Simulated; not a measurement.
# Sn: the cost of one run

Program: an electronic-structure code. Level of theory: DFT r2SCAN, scalar-relativistic, plane waves, PAW. These are calculated values, not measurements.

2 further runs of the same task are left out: 1 that didn't finish, 1 set aside as unsound or not needed.

## (1) The system as given

Symmetry: Im-3m, No. 229, cubic system. The conventional cell has a = 3.252 Å, b = 3.252 Å, c = 3.252 Å, α = 90.00°, β = 90.00°, γ = 90.00°. Ti (site symmetry m-3m) is surrounded by 8 Ti at 2.82 Å.

As a file:

```xyz
1
Lattice="-1.6259 1.6259 1.6259 1.6259 -1.6259 1.6259 1.6259 1.6259 -1.6259" Properties=species:S:1:pos:R:3 pbc="T T T"
Ti    0.0000    0.0000    0.0000
```

It is the result of an earlier relaxation at this level (volume 17.19 Å³/atom; gap on the mesh: none (metal)).

## (2) The substitution Ti → Sn

Sn starts from the relaxed positions of Ti, with all lengths scaled by 0.908, a guess from tabulated radii.

## (3) Probe: one point at the start (Sn)

File input.yaml:

```yaml
crystal:
  lattice:
    - [-1.476488798, 1.476488798, 1.476488798]
    - [1.476488798, -1.476488798, 1.476488798]
    - [1.476488798, 1.476488798, -1.476488798]
  atoms:
    - { symbol: Sn, position: [0.0, 0.0, 0.0] }
basis:
  ecutwfc: 500
kpoints:
  mp_grid: { grid: [8, 8, 8] }
hamiltonian:
  xc: r2scan
scf:
  occupations: { method: gaussian, width: 0.1 }
output:
  forces: true
  stress: true
  eigenvalues: true
```

The run is started by

```console
$ dft run input.yaml --threads 1 --pin off --max-ram 2560MiB --backend cpu --events-out ev --progress --plain --runs-dir out
```

Q: Estimate wall time and peak memory on 1 thread of Intel Xeon 6975P-C (Granite Rapids), shared host.

About 1.3 s, with a peak of 0.36 GiB.
